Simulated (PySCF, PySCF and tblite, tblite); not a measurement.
# C₆H₁₁N: a scan of pyramidal angle, part 4 of 4

PySCF and tblite. Atoms count from 0.

### 17 Couplings, coordinate held at 27.5: B3LYP/pcJ-1+6-31G*

Job settings and geometry (Å):

```
{"job": {"kind": "j", "xc": "B3LYP", "basis": {"default": "6-31G*", "H": "pcJ-1", "N": "pcJ-1"}, "nuclei": ["H", "N"], "every": 2, "pop": false}, "charge": 0, "multiplicity": 1}
C      2.388069     0.044070    -0.093683
C      1.262385     1.088510    -0.074501
C      0.353243    -0.018160     0.503888
C     -0.952361    -0.263637    -0.205448
C     -2.091039    -0.927087     0.509981
C     -2.164187     0.531332     0.179812
N      1.395266    -0.974399     0.174521
H      2.908376    -0.100652    -1.044408
H      3.133261     0.200061     0.699040
H      1.423642     1.954894     0.560566
H      0.952504     1.410843    -1.064306
H      0.170088     0.112675     1.583360
H     -0.819159    -0.501856    -1.253173
H     -2.715934    -1.612333    -0.041388
H     -1.949244    -1.207094     1.543018
H     -2.839371     0.852669    -0.598068
H     -2.065738     1.240982     0.987582
H      1.576406    -1.814325     0.700557
```

Output:

```text
coarse grid: 14400 points
cycle   1  E = -289.9294423453  dE =  9.912e-01  |g| = 4.905e-01  |ddm| = 3.514e+00
cycle   2  E = -289.9028454709  dE =  2.660e-02  |g| = 6.082e-01  |ddm| = 1.107e+00
cycle   3  E = -289.9937010296  dE = -9.086e-02  |g| = 5.703e-02  |ddm| = 6.279e-01
cycle   4  E = -289.9941274714  dE = -4.264e-04  |g| = 3.299e-02  |ddm| = 6.711e-02
cycle   5  E = -289.9943585261  dE = -2.311e-04  |g| = 5.582e-03  |ddm| = 3.166e-02
cycle   6  E = -289.9943649418  dE = -6.416e-06  |g| = 8.161e-04  |ddm| = 5.921e-03
final grid: 137336 points
cycle   7  E = -289.9549769785  dE = -5.614e-05  |g| = 7.818e-03  |ddm| = 2.873e-02
cycle   8  E = -289.9549695038  dE =  7.475e-06  |g| = 9.530e-03  |ddm| = 1.677e-02
cycle   9  E = -289.9549931193  dE = -2.362e-05  |g| = 5.196e-04  |ddm| = 9.741e-03
cycle  10  E = -289.9549931573  dE = -3.791e-08  |g| = 3.173e-04  |ddm| = 7.921e-04
cycle  11  E = -289.9549931804  dE = -2.315e-08  |g| = 4.485e-05  |ddm| = 3.111e-04
cycle  12  E = -289.9549931808  dE = -4.183e-10  |g| = 1.337e-05  |ddm| = 5.555e-05
converged SCF energy = -289.9549931808

Indirect spin-spin couplings (Hz)
  i      j    bonds     total        FC       PSO       DSO        SD
  6 N    7 H    2     -4.769    -4.711    -0.151     0.073     0.020
  6 N    8 H    2      0.592     0.764    -0.257     0.107    -0.021
  6 N    9 H    3     -5.286    -5.373    -0.146     0.201     0.032
  6 N   10 H    3     -0.207    -0.222    -0.119     0.103     0.031
  6 N   11 H    2      0.750     0.889    -0.187     0.067    -0.019
  6 N   12 H    3     -1.367    -1.372     0.094    -0.072    -0.017
  6 N   15 H    4     -0.438    -0.490    -0.053     0.117    -0.011
  6 N   16 H    4      0.485     0.440    -0.041     0.097    -0.011
  6 N   17 H    1    -81.480   -78.219    -2.524    -0.402    -0.335
  7 H    8 H    2     -5.865    -5.313     1.775    -2.327         -
  7 H    9 H    3      2.814     3.510     1.380    -2.076         -
  7 H   10 H    3      9.316     9.276    -0.036     0.076         -
  7 H   11 H    4     -0.608     0.078     1.654    -2.340         -
  7 H   14 H    6     -0.202     0.040     0.757    -0.999         -
  7 H   15 H    6     -0.190     0.029     0.560    -0.779         -
  7 H   16 H    6     -0.197     0.064     0.705    -0.966         -
  7 H   17 H    3     -0.081     0.194     1.963    -2.237         -
  8 H    9 H    3      9.510     9.453    -0.019     0.076         -
  8 H   10 H    3      6.884     7.700     1.637    -2.453         -
  8 H   11 H    4     -0.801    -0.658     0.204    -0.347         -
  8 H   13 H    6     -0.268     0.005     0.774    -1.047         -
  8 H   15 H    6     -0.294    -0.001     0.765    -1.058         -
  8 H   16 H    6     -0.178    -0.003     0.481    -0.656         -
  8 H   17 H    3      5.563     5.630     0.847    -0.915         -
  9 H   10 H    2    -11.815   -11.363     1.896    -2.348         -
  9 H   11 H    3      8.619     8.459    -0.211     0.372         -
  9 H   12 H    4     -0.576    -0.133     0.967    -1.410         -
  9 H   13 H    5     -0.508    -0.147     0.883    -1.244         -
  9 H   14 H    5     -0.242    -0.048     0.489    -0.683         -
  9 H   15 H    5     -0.218     0.003     0.458    -0.679         -
  9 H   16 H    5      0.258     0.124    -0.383     0.517         -
  9 H   17 H    4      4.371     4.776     1.938    -2.343         -
 10 H   11 H    3      5.868     6.623     1.548    -2.303         -
 10 H   12 H    4      0.193    -0.254    -1.040     1.487         -
 10 H   13 H    5     -0.314    -0.059     0.641    -0.895         -
 10 H   14 H    5     -0.384    -0.045     0.792    -1.131         -
 10 H   17 H    4     -1.038    -0.659     2.401    -2.780         -
 11 H   12 H    3      7.494     8.395     1.744    -2.646         -
 11 H   13 H    4     -0.705    -0.245     1.018    -1.477         -
 11 H   14 H    4      0.165    -0.385    -1.259     1.808         -
 11 H   15 H    4     -0.804    -0.332     1.082    -1.554         -
 11 H   16 H    4      0.204    -0.283    -1.069     1.557         -
 11 H   17 H    3      5.231     5.215     0.657    -0.641         -
 12 H   13 H    3      8.811     8.806     0.163    -0.158         -
 12 H   14 H    3      4.209     5.058     1.806    -2.654         -
 12 H   15 H    3      9.327     9.330     0.184    -0.187         -
 12 H   16 H    3      4.684     5.533     1.814    -2.662         -
 12 H   17 H    4     -0.181    -0.106     1.087    -1.163         -
 13 H   14 H    2     -6.570    -5.950     2.328    -2.948         -
 13 H   15 H    3      9.697     9.765     0.395    -0.463         -
 13 H   16 H    3      5.290     6.166     1.912    -2.788         -
 14 H   15 H    3      5.184     6.058     1.910    -2.784         -
 14 H   16 H    3     10.281    10.305     0.262    -0.285         -
 15 H   16 H    2     -6.597    -5.988     2.329    -2.938         -
 15 H   17 H    5     -0.368    -0.056     1.042    -1.355         -
 16 H   17 H    5     -0.265    -0.042     0.861    -1.084         -
```

Wall time 28 s (1 thread of AMD EPYC 7R13, shared host); peak memory 0.96 GiB.

Key values: HOMO -5.68 eV, LUMO 1.39 eV; dipole 0.77 D.

### 18 Couplings, coordinate held at -27.6: B3LYP/pcJ-1+6-31G*

Job settings and geometry (Å):

```
{"job": {"kind": "j", "xc": "B3LYP", "basis": {"default": "6-31G*", "H": "pcJ-1", "N": "pcJ-1"}, "nuclei": ["H", "N"], "every": 2, "pop": false}, "charge": 0, "multiplicity": 1}
C      2.285218    -0.015632    -0.181229
C      1.311144     1.149465     0.054837
C      0.353627     0.119119     0.691083
C     -0.847519    -0.231613    -0.155426
C     -1.998762    -0.968169     0.463232
C     -2.153156     0.468994     0.072738
N      1.447650    -0.836134     0.667691
H      2.348579    -0.325239    -1.234206
H      3.298732     0.109114     0.210659
H      1.680791     1.889229     0.758638
H      0.935945     1.643530    -0.837616
H      0.027799     0.348379     1.713160
H     -0.594573    -0.484854    -1.179213
H     -2.507055    -1.720076    -0.121191
H     -1.937485    -1.204881     1.514945
H     -2.766710     0.708320    -0.782315
H     -2.197402     1.206502     0.859589
H      1.318373    -1.828190     0.548906
```

Output:

```text
coarse grid: 14400 points
cycle   1  E = -289.9305068447  dE =  9.883e-01  |g| = 4.863e-01  |ddm| = 3.512e+00
cycle   2  E = -289.9062793536  dE =  2.423e-02  |g| = 5.973e-01  |ddm| = 1.122e+00
cycle   3  E = -289.9937533133  dE = -8.747e-02  |g| = 5.356e-02  |ddm| = 6.207e-01
cycle   4  E = -289.9941173913  dE = -3.641e-04  |g| = 3.094e-02  |ddm| = 6.254e-02
cycle   5  E = -289.9943178909  dE = -2.005e-04  |g| = 6.082e-03  |ddm| = 3.089e-02
cycle   6  E = -289.9943255626  dE = -7.672e-06  |g| = 8.686e-04  |ddm| = 6.442e-03
final grid: 137336 points
cycle   7  E = -289.9539742524  dE = -5.670e-05  |g| = 7.644e-03  |ddm| = 2.708e-02
cycle   8  E = -289.9539664498  dE =  7.803e-06  |g| = 9.431e-03  |ddm| = 1.716e-02
cycle   9  E = -289.9539897049  dE = -2.326e-05  |g| = 5.099e-04  |ddm| = 9.950e-03
cycle  10  E = -289.9539897436  dE = -3.871e-08  |g| = 3.069e-04  |ddm| = 7.565e-04
cycle  11  E = -289.9539897665  dE = -2.290e-08  |g| = 3.832e-05  |ddm| = 2.899e-04
cycle  12  E = -289.9539897668  dE = -3.390e-10  |g| = 4.694e-06  |ddm| = 3.989e-05
converged SCF energy = -289.9539897668

Indirect spin-spin couplings (Hz)
  i      j    bonds     total        FC       PSO       DSO        SD
  6 N    7 H    2      0.587     0.762    -0.256     0.103    -0.022
  6 N    8 H    2     -4.796    -4.726    -0.166     0.073     0.022
  6 N    9 H    3     -0.468    -0.479    -0.135     0.112     0.033
  6 N   10 H    3     -4.416    -4.512    -0.135     0.196     0.035
  6 N   11 H    2     -4.698    -4.657    -0.105     0.030     0.034
  6 N   12 H    3     -0.470    -0.517     0.053    -0.018     0.011
  6 N   13 H    4     -0.176    -0.198    -0.049     0.063     0.008
  6 N   15 H    4     -0.350    -0.393    -0.059     0.127    -0.026
  6 N   16 H    4      0.195     0.147    -0.038     0.093    -0.007
  6 N   17 H    1    -82.345   -79.062    -2.524    -0.412    -0.346
  7 H    8 H    2     -6.005    -5.465     1.749    -2.289         -
  7 H    9 H    3      6.756     7.571     1.631    -2.446         -
  7 H   10 H    3      9.632     9.547    -0.090     0.175         -
  7 H   12 H    5      0.383     0.034    -0.994     1.342         -
  7 H   13 H    6     -0.158    -0.013     0.353    -0.499         -
  7 H   14 H    6     -0.253    -0.012     0.669    -0.910         -
  7 H   15 H    6     -0.170    -0.008     0.369    -0.531         -
  7 H   16 H    6     -0.269    -0.003     0.659    -0.925         -
  7 H   17 H    3      5.537     5.589     0.793    -0.845         -
  8 H    9 H    3      9.283     9.257     0.002     0.025         -
  8 H   10 H    3      3.012     3.703     1.373    -2.064         -
  8 H   11 H    4     -0.996    -0.583     1.063    -1.476         -
  8 H   12 H    5     -0.416    -0.059     0.910    -1.267         -
  8 H   13 H    6     -0.161     0.118     0.784    -1.063         -
  8 H   16 H    6     -0.175     0.078     0.696    -0.949         -
  8 H   17 H    3     -0.034     0.235     1.979    -2.248         -
  9 H   10 H    2    -11.804   -11.343     1.910    -2.371         -
  9 H   11 H    3      8.385     8.244    -0.217     0.359         -
  9 H   12 H    4     -0.664    -0.174     1.087    -1.577         -
  9 H   13 H    5     -0.492    -0.118     0.922    -1.296         -
  9 H   14 H    5     -0.315    -0.101     0.560    -0.775         -
  9 H   15 H    5     -0.278     0.003     0.616    -0.897         -
  9 H   16 H    5      0.160     0.161    -0.054     0.053         -
  9 H   17 H    4     -0.991    -0.606     2.395    -2.781         -
 10 H   11 H    3      2.467     3.096     1.282    -1.911         -
 10 H   12 H    4      0.172    -0.216    -0.893     1.281         -
 10 H   13 H    5     -0.287    -0.021     0.664    -0.929         -
 10 H   14 H    5     -0.383    -0.050     0.773    -1.106         -
 10 H   17 H    4      4.440     4.850     1.918    -2.328         -
 11 H   12 H    3      8.908     9.820     1.744    -2.656         -
 11 H   13 H    4     -0.768    -0.298     1.054    -1.524         -
 11 H   14 H    4      0.153    -0.376    -1.202     1.731         -
 11 H   15 H    4     -0.795    -0.331     1.068    -1.532         -
 11 H   16 H    4      0.209    -0.320    -1.141     1.670         -
 11 H   17 H    3     -0.031     0.165     1.840    -2.037         -
 12 H   13 H    3      8.779     8.765     0.146    -0.133         -
 12 H   14 H    3      4.291     5.133     1.795    -2.637         -
 12 H   15 H    3      9.152     9.140     0.149    -0.137         -
 12 H   16 H    3      4.398     5.242     1.800    -2.644         -
 13 H   14 H    2     -6.487    -5.865     2.317    -2.939         -
 13 H   15 H    3      9.727     9.794     0.390    -0.457         -
 13 H   16 H    3      5.213     6.088     1.909    -2.784         -
 14 H   15 H    3      5.248     6.122     1.911    -2.784         -
 14 H   16 H    3     10.292    10.317     0.258    -0.282         -
 15 H   16 H    2     -6.555    -5.933     2.334    -2.956         -
 15 H   17 H    5     -0.371    -0.062     0.825    -1.134         -
 16 H   17 H    5     -0.251     0.026     0.894    -1.171         -
```

Run time: 28 s. Hardware: 1 thread of AMD EPYC 7R13, shared host; peak memory 0.93 GiB.

In short: HOMO -5.57 eV, LUMO 1.40 eV; dipole 0.99 D.

### 19 The scan in numbers

Job settings and geometry (Å):

```
{"job": {"smiles": "C1CC(C2CC2)N1", "charge": 0, "mult": 1, "motion": "pyramidal angle", "what": "nitrogen in a small ring", "atoms": [6], "drives": [{"terms": [["t", [17, 2, 0, 6], 0.3333333333333333], ["t", [2, 0, 17, 6], 0.3333333333333333], ["t", [0, 17, 2, 6], 0.3333333333333333]], "values": [-1.3, -1, -0.7, -0.35, 0, 0.35, 0.7, 1, 1.3], "scaled": true}], "study": "scan", "seed": 526, "jobs": [{"kind": "nmr", "xc": "PBE0", "basis": "pcSseg-1", "every": 1}, {"kind": "j", "xc": "B3LYP", "basis": {"default": "6-31G*", "H": "pcJ-1", "N": "pcJ-1"}, "nuclei": ["H", "N"], "every": 2}], "xc": "PBE0", "basis": "pcSseg-1", "kind": "scan"}, "charge": 0, "multiplicity": 1}
C      2.272210    -0.021411    -0.163449
C      1.312376     1.153512     0.059530
C      0.359079     0.134218     0.711944
C     -0.829707    -0.236762    -0.137893
C     -1.982748    -0.975882     0.473754
C     -2.143255     0.456641     0.068587
N      1.454909    -0.847080     0.729229
H      2.313686    -0.359237    -1.205037
H      3.291469     0.105828     0.207737
H      1.691140     1.900209     0.751141
H      0.933506     1.640162    -0.835924
H      0.028402     0.379724     1.727140
H     -0.565983    -0.495810    -1.157935
H     -2.477938    -1.736036    -0.111397
H     -1.933040    -1.203064     1.527902
H     -2.747424     0.684049    -0.796469
H     -2.202415     1.201554     0.847501
H      1.216973    -1.774296     0.395389
```

Output:

```text
coordinate    xTB      DFT (kcal/mol)
    45.70    2.904    2.600
    37.50    0.595    0.000
    27.50    1.747    1.098
    14.10    4.392    3.561
    -0.00    5.540    4.813
   -14.20    4.246    3.919
   -27.60    1.405    1.543
   -37.70    0.000    0.305
   -46.30    2.168    2.648
```

Shieldings (ppm) of atoms that vary much, hydrogens weighed ten times:

```csv
coordinate (°),DFT energy (kcal/mol),N6,H17,H7,H8,H12
45.7,2.60,216.5,29.71,28.05,28.18,30.52
37.5,0.00,216.3,30.61,28.15,28.05,30.62
27.5,1.10,222.8,30.98,27.99,27.89,30.69
14.1,3.56,233.3,31.20,27.72,27.68,30.78
0.0,4.81,239.2,31.33,27.51,27.61,30.81
-14.2,3.92,236.4,31.36,27.50,27.71,30.77
-27.6,1.54,226.9,31.29,27.67,27.89,30.75
-37.7,0.30,217.8,31.04,27.86,28.04,30.76
-46.3,2.65,206.1,30.23,28.35,28.02,31.09
```

Couplings (Hz) that vary most:

```csv
coordinate (°),N6–H17,H8–H17,H7–H17,H11–H17,N6–H11,N6–H7
45.7,-56.5,12.8,6.3,11.3,0.1,-6.6
27.5,-81.5,5.6,-0.1,5.2,0.8,-4.8
0.0,-102.3,-1.6,-1.7,-1.4,-0.5,-0.6
-27.6,-82.3,0.0,5.5,0.0,-4.7,0.6
-46.3,-56.8,9.4,12.2,8.8,-6.9,0.0
```

### 20 Outcome

This closing draws on all 4 parts.

```
                   quantity                        value
energy range along the scan  DFT 4.81, xTB 5.54 kcal/mol
             range of σ(N6)           206.1 to 239.2 ppm
```

What this shows: The coupling N6–H17 swings from -102.3 to -56.5 Hz along the coordinate. The DFT energy changes by 4.81 kcal/mol over the points computed, against kT of 0.59 kcal/mol at 298 K.
